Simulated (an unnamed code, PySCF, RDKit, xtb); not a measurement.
# Which structure has the formula CHBrI+?

Task: start from the formula CHBrI+ (charge +1), draw up candidate structures, narrow them down in stages, and characterise the one that lies lowest at 298.15 K.

Plan: many cheap relaxations first (GFN2-xTB), then density-functional screening, relaxation at PBE0-D4/def2-TZVP, vibrations and a final energy. The numbers are computed, not measured.

6 further runs of the same task are left out: 6 set aside as unsound or not needed.

**1. Candidates**

A program enumerates the bonding patterns with one Lewis structure each (two rings at most, one unusual centre or charged pair), with their diastereomers. O–O, O–halogen and N–halogen bonds and N–N–N chains are not drawn. That gives 1 candidate.

```tsv
label	SMILES	spin
c883	Br[CH+]I	singlet
```

Candidates are built by distance geometry, with a force field where one applies, in up to four conformers (letters a to d). 10 starts with atoms placed at random are added, to find patterns that the rules miss.

**2. First filter: tight binding**

All 11 starts are relaxed the same way. One of them, c409 (atoms placed at random), in full:

Contents of start.xyz:

```xyz
4
c409
C      0.082530    -0.093810    -1.043420
Br     0.313160     1.570350    -0.831210
I     -0.463100    -1.044370     1.170580
H     -1.448590     0.847830     0.913070
```

Started as:

```console
$ xtb start.xyz --gfn 2 --opt --chrg 1
```

The program printed (excerpt; [...] marks lines left out):

```text
* xtb version 6.7.1
[...]
          :  # basis functions                  25          :
[...]
          :  # electrons                        18          :
[...]
          :  Hamiltonian                  GFN2-xTB          :
[...]
          :  net charge                          1          :
          :  unpaired electrons                  0          :
[...]
   *** convergence criteria satisfied after 20 iterations ***
[...]
   *** GEOMETRY OPTIMIZATION CONVERGED AFTER 13 ITERATIONS ***
[...]
   *** convergence criteria satisfied after 3 iterations ***
[...]
         ::                     SUMMARY                     ::
         :::::::::::::::::::::::::::::::::::::::::::::::::::::
         :: total energy              -9.897608026838 Eh    ::
         :: gradient norm              0.000310224543 Eh/a0 ::
         :: HOMO-LUMO gap              1.410318739452 eV    ::
         ::.................................................::
         :: SCC energy                -9.930920456512 Eh    ::
         :: -> isotropic ES            0.123275876491 Eh    ::
         :: -> anisotropic ES          0.001376587693 Eh    ::
         :: -> anisotropic XC          0.002534087345 Eh    ::
         :: -> dispersion             -0.002469967908 Eh    ::
         :: repulsion energy           0.033312429674 Eh    ::
         :: add. restraining           0.000000000000 Eh    ::
         :: total charge               1.000000000000 e     ::
         :::::::::::::::::::::::::::::::::::::::::::::::::::::
[...]
         9        2.0000           -0.6489894             -17.6599 (HOMO)
        10                         -0.5971611             -16.2496 (LUMO)
[...]
     #   Z          covCN         q      C6AA      α(0)
     1   6 C        1.877     0.066    29.463     8.767
     2  35 Br       1.269     0.286   177.348    21.472
     3  53 I        2.216     0.332   348.624    32.232
     4   1 H        0.913     0.317     0.662     1.273
[...]
     #   Z sym  total        # sym  WBO       # sym  WBO       # sym  WBO
 ---------------------------------------------------------------------------
     1   6 C    3.028 --     2 Br   1.796     3 I    1.207
     2  35 Br   1.973 --     1 C    1.796     3 I    0.171
     3  53 I    2.249 --     1 C    1.207     4 H    0.870     2 Br   0.171
     4   1 H    0.900 --     3 I    0.870
 ---------------------------------------------------------------------------
[...]
molecular dipole:
                 x           y           z       tot (Debye)
 q only:       -1.132       0.700       0.627
   full:       -1.213       1.159       0.700       4.621
molecular quadrupole (traceless):
[...]
          | TOTAL ENERGY               -9.897608026838 Eh   |
          | GRADIENT NORM               0.000310224543 Eh/α |
          | HOMO-LUMO GAP               1.410318739452 eV   |
           -------------------------------------------------
[...]
```

**3. What the search left**

11 of the 11 relaxations converged; 5 ended on a minimum already found. 6 distinct structures remain:

```tsv
label	start	SMILES after	spin	energy (kcal/mol)
c285	random and drawn	Br[CH+]I	singlet	0.0
c432	random	Br[C][IH+]	singlet	39.0
c409	random	Br[C][IH+]	singlet	46.0
c588	random	[CH][I+]Br	singlet	54.7
c824	random	[CH]1[Br][I]1 ‡	singlet	59.2
c265	random	[C][BrH][I] ‡	singlet	136.9
```

‡ marks the bonded skeleton alone, with all bonds drawn single: no Lewis structure was assigned that passes a check against the bond lengths.

**4. Second filter: single points**

A choice of the minima (the low ones first, few conformers of a pattern, up to a cap) and the lowest that fell apart get a single point at r2SCAN-D4/def2-SVP on the tight-binding geometry, and one at HF/STO-3G for comparison. The lowest singlets are also tried as triplets at the same geometry (label ending in t). The first, c285:

Contents of input.yaml:

```yaml
crystal:
  periodic: [false, false, false]
  atoms:
    - {symbol: C, position_ang: [0.220180, 0.118737, -0.412176]}
    - {symbol: Br, position_ang: [1.645920, -0.685350, -1.135478]}
    - {symbol: I, position_ang: [0.255960, 1.301359, 1.229302]}
    - {symbol: H, position_ang: [-0.746860, -0.042535, -0.894428]}
basis:
  gaussian:
    orbitals: def2-SVP
total_charge: 1
hamiltonian:
  xc: r2scan
  dispersion: d4
scf:
  lower_state_search: "off"
```

Started as:

```console
$ dft run input.yaml --threads 2 --pin off --max-ram 4350MiB --events-out events.jsonl --progress --plain --runs-dir runs
```

The program printed (excerpt; [...] marks lines left out):

```text
Warning: RAYON_NUM_THREADS=2 ignored (pool sized by the plan → 2); use --threads N
Functional definition: r2SCAN
  name "r2SCAN"
[...]
877 factors; their error is unknown
[...]
mean field -79183.66522027 eV, -2909.9460242289 hartree, gradient 3.3e-6 eV, S^2 0.000000; 0 other end points of the search recorded, 0 dependent functions left out
reference -79183.66522688 eV, -2909.9460244719 hartree; 33, 33 occupied and 44, 44 virtual orbitals, 877 factors
Total energy: -79183.68576381 eV, -2909.9467791900 hartree
Checks for a lower state left out: stability, starts, cluster_reference, orbital_swaps, neighbouring_geometries, increment
```

Run time: 2.4 s. Hardware: 2 threads of Intel Xeon at 2.50GHz (Skylake/Cascade Lake), shared host.

Relative energies in kcal/mol, each column from its lowest structure that stays in one piece:

```tsv
label	SMILES	spin	GFN2-xTB	HF/STO-3G	r2SCAN-D4/def2-SVP
c285	Br[CH+]I	singlet	0.0	0.0	0.0
c285t	Br[CH+]I	triplet	–	–	48.7
c409	Br[C][IH+]	singlet	46.0	81.2	68.5
c432	Br[C][IH+]	singlet	39.0	77.1	68.6
c588	[CH][I+]Br	singlet	54.7	102.3	70.4
c409t	Br[C][IH+]	triplet	–	–	85.9
```

**5. Refinement at PBE0-D4/def2-TZVP**

3 candidates are relaxed at PBE0-D4/def2-TZVP (chosen among the lowest in one piece, with other spins of them). The first, c285:

Edit input.yaml of step 4 so:

```diff
@@ -1 +1,4 @@
+basis:
+  gaussian:
+    orbitals: def2-TZVP
 crystal:
@@ -7,8 +10,5 @@
     - {symbol: H, position_ang: [-0.746860, -0.042535, -0.894428]}
-basis:
-  gaussian:
-    orbitals: def2-SVP
 total_charge: 1
 hamiltonian:
-  xc: r2scan
+  xc: pbe0
   dispersion: d4
@@ -16 +16,3 @@
   lower_state_search: "off"
+relax:
+  f_tol: 0.003
```

Started as:

```console
$ dft run input.yaml --threads 2 --pin off --max-ram 4350MiB --events-out events.jsonl --progress --plain --runs-dir runs
```

The program printed (excerpt; [...] marks lines left out):

```text
Warning: RAYON_NUM_THREADS=2 ignored (pool sized by the plan → 2); use --threads N
[...]
Functional definition: PBE0
  name "PBE0"
[...]
1055 factors; their error is unknown
[...]
mean field -79182.31804227 eV, -2909.8965163507 hartree, gradient 5.2e-6 eV, S^2 0.000000; 0 other end points of the search recorded, 0 dependent functions left out
[...]
reference -79182.31806680 eV, -2909.8965172519 hartree; 33, 33 occupied and 102, 102 virtual orbitals, 1055 factors
relax step   1: F+E_penalty+E_count = -79182.40498380 eV  Δ(F+E_penalty+E_count) = +0.000e0 eV  max|allowed force component| = 8.442e-1 eV/Å  Δτ_max = 0.0000 Å  (20 SCF iters, accepted)
[...]
relax step   4: F+E_penalty+E_count = -79182.43520125 eV  Δ(F+E_penalty+E_count) = -9.281e-4 eV  max|allowed force component| = 1.552e-2 eV/Å  Δτ_max = 0.0078 Å  (24 SCF iters, accepted)
[...]
relax step   5: F+E_penalty+E_count = -79182.43520732 eV  Δ(F+E_penalty+E_count) = -6.076e-6 eV  max|allowed force component| = 1.092e-3 eV/Å  Δτ_max = 0.0004 Å  (24 SCF iters, accepted)
Total energy: -79182.43523175 eV, -2909.9008229845 hartree
Atom 0 at     0.227764     0.127694    -0.397127 Å, force    -0.000173     0.000759     0.001092 eV/Å
Atom 1 at     1.631461    -0.681359    -1.134372 Å, force     0.000472    -0.000201    -0.000176 eV/Å
Atom 2 at     0.248100     1.283026     1.202523 Å, force     0.000249    -0.000264    -0.000321 eV/Å
Atom 3 at    -0.732125    -0.037150    -0.883803 Å, force    -0.000548    -0.000295    -0.000595 eV/Å
Dipole moment:    -0.179696    -0.087069    -0.168667 e Å
Checks for a lower state left out: stability, starts, cluster_reference, orbital_swaps, neighbouring_geometries, increment
```

Run time: 32 s. Hardware: 2 threads of Intel Xeon at 2.50GHz (Skylake/Cascade Lake), shared host.

Energy change by step (eV): 0.0000, -0.0293, -0.0290, -0.0302, -0.0302.

After the run. Bond lengths: C1–Br2 1.780 Å, C1–I3 1.973 Å, C1–H4 1.089 Å. Angles: Br2–C1–I3 126.4°, Br2–C1–H4 116.2°, I3–C1–H4 117.4°.

**6. The relaxed candidates**

```tsv
label	spin	r2SCAN-D4/def2-SVP (kcal/mol)	PBE0-D4/def2-TZVP, relaxed (kcal/mol)	time
c285	singlet	0.0	0.0	32 s
c285t	triplet	48.7	42.5	2 min
c409	singlet	68.5	64.8	36 s
```

c285: Bond lengths: C1–Br2 1.780 Å, C1–I3 1.973 Å, C1–H4 1.089 Å. Angles: Br2–C1–I3 126.4°, Br2–C1–H4 116.2°, I3–C1–H4 117.4°.

c285t: Bond lengths: C1–Br2 1.849 Å, C1–I3 2.053 Å, C1–H4 1.085 Å. Angles: Br2–C1–I3 101.4°, Br2–C1–H4 121.2°, I3–C1–H4 122.0°.

c409: Bond lengths: C1–Br2 1.785 Å, C1–I3 2.259 Å, I3–H4 1.633 Å. Angles: Br2–C1–I3 114.3°, C1–I3–H4 107.6°.

**7. Vibrations and thermal terms**

The lowest few in one piece go on as finalists. Harmonic vibrations at PBE0-D4/def2-TZVP test each finalist and give the zero-point energy and the thermal terms. The first, c285:

Contents of input.yaml:

```yaml
crystal:
  periodic: [false, false, false]
  atoms:
    - {symbol: C, position_ang: [0.227764, 0.127694, -0.397127]}
    - {symbol: Br, position_ang: [1.631461, -0.681359, -1.134372]}
    - {symbol: I, position_ang: [0.248100, 1.283026, 1.202523]}
    - {symbol: H, position_ang: [-0.732125, -0.037150, -0.883803]}
basis:
  gaussian:
    orbitals: def2-TZVP
total_charge: 1
hamiltonian:
  xc: pbe0
  dispersion: d4
scf:
  lower_state_search: "off"
phonons: {}
```

Started as:

```console
$ dft run input.yaml --threads 2 --pin off --max-ram 4350MiB --events-out events.jsonl --progress --plain --runs-dir runs
```

The program printed (excerpt; [...] marks lines left out):

```text
Warning: RAYON_NUM_THREADS=2 ignored (pool sized by the plan → 2); use --threads N
[... 2 set-up lines as earlier in the session ...]
[...]
1055 factors; their error is unknown
[...]
mean field -79182.34779173 eV, -2909.8976096229 hartree, gradient 3.6e-6 eV, S^2 0.000000; 0 other end points of the search recorded, 0 dependent functions left out
[...]
reference -79182.34781615 eV, -2909.8976105206 hartree; 33, 33 occupied and 102, 102 virtual orbitals, 1055 factors
[...]
1055 factors; their error is unknown
mean field -79182.34764328 eV, -2909.8976041677 hartree, gradient 1.7e-6 eV, S^2 0.000000; 0 other end points of the search recorded, 0 dependent functions left out
[...]
reference -79182.34766771 eV, -2909.8976050653 hartree; 33, 33 occupied and 102, 102 virtual orbitals, 1055 factors
[...]
1055 factors; their error is unknown
[...]
1055 factors; their error is unknown
mean field -79182.34776564 eV, -2909.8976086643 hartree, gradient 1.8e-6 eV, S^2 0.000000; 0 other end points of the search recorded, 0 dependent functions left out
[...]
reference -79182.34779007 eV, -2909.8976095620 hartree; 33, 33 occupied and 102, 102 virtual orbitals, 1055 factors
Total energy: -79182.43523169 eV, -2909.9008229821 hartree
Atom 0 at     0.227764     0.127694    -0.397127 Å, force    -0.000187     0.000774     0.001106 eV/Å
Atom 1 at     1.631461    -0.681359    -1.134372 Å, force     0.000482    -0.000207    -0.000181 eV/Å
Atom 2 at     0.248100     1.283026     1.202523 Å, force     0.000248    -0.000273    -0.000334 eV/Å
Atom 3 at    -0.732125    -0.037150    -0.883803 Å, force    -0.000543    -0.000294    -0.000591 eV/Å
Dipole moment:    -0.179696    -0.087069    -0.168668 e Å
Vibrations: 181.75 616.01 777.32 896.22 1231.55 3174.02 cm⁻¹, zero-point energy 0.426312 eV
Checks for a lower state left out: stability, starts, cluster_reference, orbital_swaps, neighbouring_geometries, increment
```

Wall time 3 min (2 threads of Intel Xeon at 2.50GHz (Skylake/Cascade Lake), shared host).

**8. Thermal terms of the finalists**

At 298.15 K and 1 atm, ideal gas, rigid rotor and harmonic oscillator:

```tsv
label	SMILES	spin	point group	lowest mode (cm⁻¹)	zero-point (kcal/mol)	G − E (kcal/mol)
c285	Br[CH+]I	singlet	Cs	182	9.8	-8.6
c285t	[Br][CH][I] ‡	triplet	C1	137	9.0	-10.8
c409	Br[C][IH+]	singlet	Cs	123	6.1	-13.0
```

Chiral structures get −RT ln 2 for their mirror image.

‡ marks the bonded skeleton alone, with all bonds drawn single: no Lewis structure was assigned that passes a check against the bond lengths.

**9. Energies at the top level**

Each finalist gets a single point at CCSD(T)/def2-TZVPP.

c285, CCSD(T)/def2-TZVPP:

Edit input.yaml of step 7 so:

```diff
@@ -9,9 +9,6 @@
   gaussian:
-    orbitals: def2-TZVP
+    orbitals: def2-TZVPP
 total_charge: 1
-hamiltonian:
-  xc: pbe0
-  dispersion: d4
-scf:
-  lower_state_search: "off"
-phonons: {}
+correlation:
+  method: ccsd_t
+  frozen_orbitals: {I: 4, C: 1, H: 0, Br: 9}
```

Started as:

```console
$ dft run input.yaml --threads 2 --pin off --max-ram 4350MiB --events-out events.jsonl --progress --plain --runs-dir runs
```

The program printed (excerpt; [...] marks lines left out):

```text
Warning: RAYON_NUM_THREADS=2 ignored (pool sized by the plan → 2); use --threads N
Functional definition: HF
  name "HF"
[...]
1083 factors; integrals over basis functions are off by at most 8.2e-4 eV
[...]
mean field -79108.72600871 eV, -2907.1920589998 hartree, gradient 2.6e-6 eV, S^2 0.000000; 1 other end points of the search recorded, 0 dependent functions left out
14 core orbitals not correlated: weight in the atoms' cores, before any rotation towards them, 1.000 or more for the frozen orbitals, at most 0.000 for the correlated occupied ones
reference -79108.72600871 eV, -2907.1920589998 hartree; 19, 19 occupied and 110, 110 virtual orbitals, 1083 factors
second order -25.14879714 eV of doubles, -0.00000000 eV of singles
cycle   1  -23.72569818 eV  change     1.4e0 eV  update   1.4e-1
[...]
cycle  11  -24.54544384 eV  change   -2.4e-6 eV  update   2.2e-5
perturbative correction -0.88675627 eV, -0.0325876919 hartree
Total energy: -79134.15820883 eV, -2908.1266751154 hartree
```

Wall time 82 s (2 threads of Intel Xeon at 2.50GHz (Skylake/Cascade Lake), shared host); peak memory 1 GiB.

**10. c285t at CCSD(T)/def2-TZVPP**

Contents of input.yaml:

```yaml
crystal:
  periodic: [false, false, false]
  atoms:
    - symbol: C
      position_ang: [0.098727, 0.292088, -0.627911]
    - symbol: Br
      position_ang: [1.690587, -0.606904, -0.903639]
    - symbol: I
      position_ang: [0.439964, 1.171134, 1.195580]
    - symbol: H
      position_ang: [-0.854079, -0.164108, -0.876810]
basis:
  gaussian:
    orbitals: def2-TZVPP
total_charge: 1
magnetization:
  spin_polarized: true
  initial_magnetization: 2
correlation:
  method: ccsd_t
  frozen_orbitals: {I: 4, C: 1, H: 0, Br: 9}
scf:
  omitted_lower_state_checks: [cluster_reference]
```

Started as:

```console
$ dft run input.yaml --threads 2 --pin off --max-ram 4350MiB --events-out events.jsonl --progress --plain --runs-dir runs
```

The program printed (excerpt; [...] marks lines left out):

```text
Warning: RAYON_NUM_THREADS=2 ignored (pool sized by the plan → 2); use --threads N
[... 2 set-up lines as earlier in the session ...]
[...]
1080 factors; integrals over basis functions are off by at most 8.1e-4 eV
[...]
mean field -79107.40912298 eV, -2907.1436643418 hartree, gradient 3.4e-6 eV, S^2 2.032506; 8 other end points of the search recorded, 0 dependent functions left out
14 core orbitals not correlated: weight in the atoms' cores, before any rotation towards them, 1.000 or more for the frozen orbitals, at most 0.000 for the correlated occupied ones
reference -79107.40912298 eV, -2907.1436643418 hartree; 20, 18 occupied and 109, 111 virtual orbitals, 1080 factors
second order -24.13722081 eV of doubles, -0.00000000 eV of singles
cycle   1  -23.13054627 eV  change     1.0e0 eV  update   1.2e-1
[...]
cycle  17  -23.87536321 eV  change   -1.1e-5 eV  update   4.2e-5
perturbative correction -0.77899642 eV, -0.0286275906 hartree
Total energy: -79132.06348261 eV, -2908.0496953469 hartree
Checks for a lower state left out: cluster_reference
```

Run time: 6.1 min. Hardware: 2 threads of Intel Xeon at 2.50GHz (Skylake/Cascade Lake), shared host; peak memory 2.6 GiB.

For c409 the log finds that unrestricted Hartree-Fock orbitals lie lower, a sign to watch the closed-shell reference there.

**11. Free energies and the winner**

Energies in kcal/mol from c285; G adds the thermal terms to the CCSD(T)/def2-TZVPP energy. The columns left of the relaxed level are at the tight-binding geometries.

```tsv
label	SMILES	spin	r2SCAN-D4/def2-SVP	PBE0-D4/def2-TZVP	HF/def2-TZVPP	MP2/def2-TZVPP	CCSD(T)/def2-TZVPP	G	share at equilibrium	T1
c285	Br[CH+]I	singlet	0.0	0.0	0.0	0.0	0.0	0.0	100.0 %	0.019
c285t	[Br][CH][I] ‡	triplet	48.7	42.5	30.4	53.7	48.3	46.2	< 0.1 %	0.024
c409	Br[C][IH+]	singlet	68.5	64.8	65.8	69.3	62.7	58.4	< 0.1 %	0.019
```

‡ marks the bonded skeleton alone, with all bonds drawn single: no Lewis structure was assigned that passes a check against the bond lengths.

Lowest found: c285, `Br[CH+]I`, a singlet of point group Cs. Bond lengths: C1–Br2 1.780 Å, C1–I3 1.973 Å, C1–H4 1.089 Å. Angles: Br2–C1–I3 126.4°, Br2–C1–H4 116.2°, I3–C1–H4 117.4°.

```xyz
4

C     0.2278    0.1277   -0.3971
Br    1.6315   -0.6814   -1.1344
I     0.2481    1.2830    1.2025
H    -0.7321   -0.0372   -0.8838
```

**12. Density, orbitals and dipole (PBE0/def2-TZVPD)**

Contents of input.yaml:

```yaml
crystal:
  periodic: [false, false, false]
  atoms:
    - {symbol: C, position_ang: [0.227764, 0.127694, -0.397127]}
    - {symbol: Br, position_ang: [1.631461, -0.681359, -1.134372]}
    - {symbol: I, position_ang: [0.248100, 1.283026, 1.202523]}
    - {symbol: H, position_ang: [-0.732125, -0.037150, -0.883803]}
basis:
  gaussian:
    orbitals: def2-TZVPD
hamiltonian:
  xc: {name: PBE0}
output:
  forces: true
  orbitals: {seedname: orbitals}
total_charge: 1
```

Started as:

```console
$ dft run input.yaml --threads 2 --pin off --max-ram 4350MiB --events-out events.jsonl --progress --plain --runs-dir runs
```

The program printed (excerpt; [...] marks lines left out):

```text
Warning: RAYON_NUM_THREADS=2 ignored (pool sized by the plan → 2); use --threads N
[... 2 set-up lines as earlier in the session ...]
[...]
1156 factors; their error is unknown
[...]
mean field -79182.36477304 eV, -2909.8982336748 hartree, gradient 1.9e-5 eV, S^2 0.000000; 0 other end points of the search recorded, 0 dependent functions left out
[...]
reference -79182.36479757 eV, -2909.8982345762 hartree; 33, 33 occupied and 129, 129 virtual orbitals, 1156 factors
Total energy: -79182.36479757 eV, -2909.8982345762 hartree
Atom 0 at     0.227764     0.127694    -0.397127 Å, force    -0.005180    -0.000523    -0.002031 eV/Å
Atom 1 at     1.631461    -0.681359    -1.134372 Å, force     0.011421    -0.007542    -0.007348 eV/Å
Atom 2 at     0.248100     1.283026     1.202523 Å, force    -0.001547     0.008238     0.010925 eV/Å
Atom 3 at    -0.732125    -0.037150    -0.883803 Å, force    -0.004694    -0.000173    -0.001545 eV/Å
Dipole moment:    -0.178020    -0.088451    -0.170122 e Å
```

Wall time 8.4 s (2 threads of Intel Xeon at 2.50GHz (Skylake/Cascade Lake), shared host).

[end of part 1 of 2]
